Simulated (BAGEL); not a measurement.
# C2H5SSi (SMILES C=[C]S[SiH3]) at ROHF/def2-SVP (density fitting with qzvpp-jkfit)

Aim: the vertical doublet–quartet gap of C2H5SSi at ROHF/def2-SVP (density fitting with qzvpp-jkfit), from 2 runs. 

The results are computed with BAGEL 1.2.2.

1 further run of the same task is left out (set aside as unsound or not needed).

**1. The molecule**

C2H5SSi has 9 atoms, charge 0, and is taken as a doublet. SMILES: `C=[C]S[SiH3]`. The shape is that of a GFN2-xTB optimisation.

Bond lengths: C1–C2 1.302 Å, C2–S3 1.688 Å, S3–Si4 2.173 Å, C1–H5 1.080 Å, C1–H6 1.088 Å, Si4–H7 1.458 Å, Si4–H8 1.456 Å, Si4–H9 1.453 Å. Some angles: C1–C2–S3 138.7°, C2–S3–Si4 97.1°, C2–C1–H5 120.7°, C2–C1–H6 124.2°, S3–Si4–H7 107.2°, S3–Si4–H8 107.1°, S3–Si4–H9 102.3°, H5–C1–H6 115.1°, H7–Si4–H8 111.6°, H7–Si4–H9 113.4°.

**2. The energy at ROHF/def2-SVP (density fitting with qzvpp-jkfit)**

hf.json reads:

```json
{ "bagel": [

{
  "title": "molecule",
  "basis": "svp",
  "df_basis": "qzvpp-jkfit",
  "angstrom": true,
  "geometry": [
    { "atom": "C", "xyz": [       0.625930,       1.778120,      -1.116290 ] },
    { "atom": "C", "xyz": [       0.741970,       0.689630,      -0.412020 ] },
    { "atom": "S", "xyz": [       0.611240,       0.201150,       1.198230 ] },
    { "atom": "Si", "xyz": [      -0.612910,      -1.558630,       0.845020 ] },
    { "atom": "H", "xyz": [       0.872060,       1.783800,      -2.167490 ] },
    { "atom": "H", "xyz": [       0.270080,       2.727560,      -0.720520 ] },
    { "atom": "H", "xyz": [      -1.891550,      -1.095730,       0.320290 ] },
    { "atom": "H", "xyz": [       0.094860,      -2.386520,      -0.120840 ] },
    { "atom": "H", "xyz": [      -0.711690,      -2.139370,       2.173610 ] }
  ]
},

{ "title": "rohf", "nopen": 1 },

{ "title": "print", "file": "orbitals.molden", "orbitals": true }

]}
```

Started as:

```bash
$ BAGEL_NUM_THREADS=1 BAGEL hf.json > hf.out
```

The program printed:

```text
* using 1 threads per process

  ===============================================================
  ===============================================================

  *** Geometry ***

  { "atom" : "C", "xyz" : [      1.182836,      3.360160,     -2.109482 ] },
  { "atom" : "C", "xyz" : [      1.402120,      1.303212,     -0.778605 ] },
  { "atom" : "S", "xyz" : [      1.155076,      0.380118,      2.264327 ] },
  { "atom" : "Si", "xyz" : [     -1.158232,     -2.945384,      1.596856 ] },
  { "atom" : "H", "xyz" : [      1.647955,      3.370893,     -4.095962 ] },
  { "atom" : "H", "xyz" : [      0.510377,      5.154341,     -1.361585 ] },
  { "atom" : "H", "xyz" : [     -3.574511,     -2.070630,      0.605260 ] },
  { "atom" : "H", "xyz" : [      0.179259,     -4.509869,     -0.228355 ] },
  { "atom" : "H", "xyz" : [     -1.344899,     -4.042823,      4.107528 ] },

  Number of auxiliary basis functions:      496

  Since a DF basis is specified, we compute 2- and 3-index integrals:
    o Being stored without compression. Storage requirement is 0.031 GB

  Number of basis functions:       89
  Number of electrons      :       47

    * METHOD: MOLECULE                             0.21

  *** Open-shell HF ***

  === Nuclear Repulsion ===
   191.0194305872

      * DIIS with orbital gradients will be used.

  === ROHF iteration (svp) ===
      0       -764.61042137          0.02596407           0.13
      1       -764.72126073          0.01388929           0.13
      2       -764.74733659          0.00671979           0.13
      3       -764.75604910          0.00163372           0.13
      4       -764.75781902          0.00053344           0.14
      5       -764.75834694          0.00023114           0.13
      6       -764.75849321          0.00006444           0.13
      7       -764.75856088          0.00003222           0.13
      8       -764.75857173          0.00001654           0.13
      9       -764.75857378          0.00000715           0.13
     10       -764.75857575          0.00000319           0.13
     11       -764.75857666          0.00000169           0.13
     12       -764.75857667          0.00000107           0.13
     13       -764.75857678          0.00000050           0.13
     14       -764.75857677          0.00000020           0.13
     15       -764.75857684          0.00000010           0.13
     16       -764.75857684          0.00000005           0.13
     17       -764.75857685          0.00000002           0.13
     18       -764.75857686          0.00000001           0.13
     19       -764.75857686          0.00000001           0.13
    * SCF iteration converged.

    * S^2 (ROHF) is 0.7500

    * Permanent dipole moment:
           (    0.443809,     0.320331,     0.156591) a.u.

    * METHOD: ROHF                                 2.72

    * METHOD: PRINT                                0.01

  ===============================================================
```

Run time: 3.3 s. Hardware: 1 thread of Arm Neoverse V2, shared host; peak memory 0.13 GiB.

**3. The quartet at the same level**

hf.json: that of step 2 with these lines changed.

```diff
@@ -6,3 +6,3 @@
   "df_basis": "qzvpp-jkfit",
-  "angstrom": true,
+  "angstrom": "true",
   "geometry": [
@@ -20,5 +20,12 @@
 
-{ "title": "rohf", "nopen": 1 },
+{
+  "title": "rohf",
+  "nopen": 3
+},
 
-{ "title": "print", "file": "orbitals.molden", "orbitals": true }
+{
+  "title": "print",
+  "file": "orbitals.molden",
+  "orbitals": "true"
+}
```

Started as:

```bash
$ BAGEL_NUM_THREADS=1 BAGEL hf.json > hf.out
```

The program printed:

```text
* using 1 threads per process

  ===============================================================
  ===============================================================

  *** Geometry ***

  { "atom" : "C", "xyz" : [      1.182836,      3.360160,     -2.109482 ] },
  { "atom" : "C", "xyz" : [      1.402120,      1.303212,     -0.778605 ] },
  { "atom" : "S", "xyz" : [      1.155076,      0.380118,      2.264327 ] },
  { "atom" : "Si", "xyz" : [     -1.158232,     -2.945384,      1.596856 ] },
  { "atom" : "H", "xyz" : [      1.647955,      3.370893,     -4.095962 ] },
  { "atom" : "H", "xyz" : [      0.510377,      5.154341,     -1.361585 ] },
  { "atom" : "H", "xyz" : [     -3.574511,     -2.070630,      0.605260 ] },
  { "atom" : "H", "xyz" : [      0.179259,     -4.509869,     -0.228355 ] },
  { "atom" : "H", "xyz" : [     -1.344899,     -4.042823,      4.107528 ] },

  Number of auxiliary basis functions:      496

  Since a DF basis is specified, we compute 2- and 3-index integrals:
    o Being stored without compression. Storage requirement is 0.031 GB

  Number of basis functions:       89
  Number of electrons      :       47

    * METHOD: MOLECULE                             0.21

  *** Open-shell HF ***

  === Nuclear Repulsion ===
   191.0194305872

      * DIIS with orbital gradients will be used.

  === ROHF iteration (svp) ===
      0       -764.35091785          0.03128081           0.13
      1       -764.47589048          0.02538740           0.13
      2       -764.54195428          0.01868947           0.13
      3       -764.61208314          0.00318433           0.13
      4       -764.62218686          0.00199155           0.14
      5       -764.62787797          0.00127824           0.13
      6       -764.63088135          0.00041761           0.13
      7       -764.63175031          0.00011987           0.13
      8       -764.63190590          0.00005310           0.15
      9       -764.63191754          0.00002243           0.15
     10       -764.63191809          0.00000937           0.14
     11       -764.63192105          0.00000426           0.19
     12       -764.63192066          0.00000175           0.13
     13       -764.63192109          0.00000074           0.13
     14       -764.63192106          0.00000026           0.13
     15       -764.63192111          0.00000012           0.13
     16       -764.63192112          0.00000006           0.13
     17       -764.63192113          0.00000003           0.13
     18       -764.63192113          0.00000002           0.13
     19       -764.63192113          0.00000001           0.13
    * SCF iteration converged.

    * S^2 (ROHF) is 3.7500

    * Permanent dipole moment:
           (    0.410165,     0.256733,     0.291116) a.u.

    * METHOD: ROHF                                 2.89

    * METHOD: PRINT                                0.01

  ===============================================================
```

Wall time 3.6 s (1 thread of Arm Neoverse V2, shared host); peak memory 0.13 GiB.

**4. Outcome**

Level: ROHF/def2-SVP (density fitting with qzvpp-jkfit).

| quantity | value |
| --- | --- |
| doublet: total energy | -764.75858 Eh |
| doublet: dipole moment | 1.45 D |
| doublet: ⟨S²⟩ | 0.750 |
| quartet: total energy | -764.63192 Eh |
| quartet: dipole moment | 1.44 D |
| quartet: ⟨S²⟩ | 3.750 |
| vertical energy of the quartet above the doublet | 3.446 eV |

What this shows: At this shape the quartet lies 3.45 eV (79 kcal/mol) above the doublet.
